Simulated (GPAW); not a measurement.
**MgSe in GPAW: convergence with density grid spacing (A)**

Crystal: MgSe.

```
Mg Se
1.0
     3.05410    0.00000    0.00000
     0.00000    3.11211    0.00000
     0.00000    0.00000    4.87711
Mg Se
1 1
Direct
  0.00000 0.00000 0.00000
  0.00000 0.50000 0.50000
```

The cell was built by a generator and needn't be a form met in nature.

```yaml
Program: GPAW 26.7.0
Task: convergence study
Functional: PBE
Potentials_or_basis: GPAW PAW data sets (gpaw-data 1.2.1)
Cutoff: 800 eV
Basis: pw
Grid_spacing: 0.2 Å
k_mesh: 5 × 5 × 4
Occupations: fermi-dirac, width 0.05 eV
Spin: no spin polarisation
```


Hardware: 1 thread of Arm Neoverse V2, on a shared host.

```tsv
density grid spacing (A)	energy less the tightest run, at zero smearing (meV/atom)	SCF cycles	CPU time (s)	peak memory (GiB)
0.24	refused	-	-	-
0.2	0.05	9	8.2	0.16
0.17	0.05	9	11	0.16
0.15	0.03	9	14	0.17
0.13	0.02	9	18	0.18
0.11	0.01	9	28	0.2
0.09	0.00	9	47	0.25
```

Against the tightest run, the energy stays within 1 meV/atom from 0.2 on. The tightest run that finished is the yardstick and may itself not be fully converged.

Caveat, for the tightest run too: the k mesh is coarse (spacing up to 0.41 Å⁻¹), so the values aren't converged.
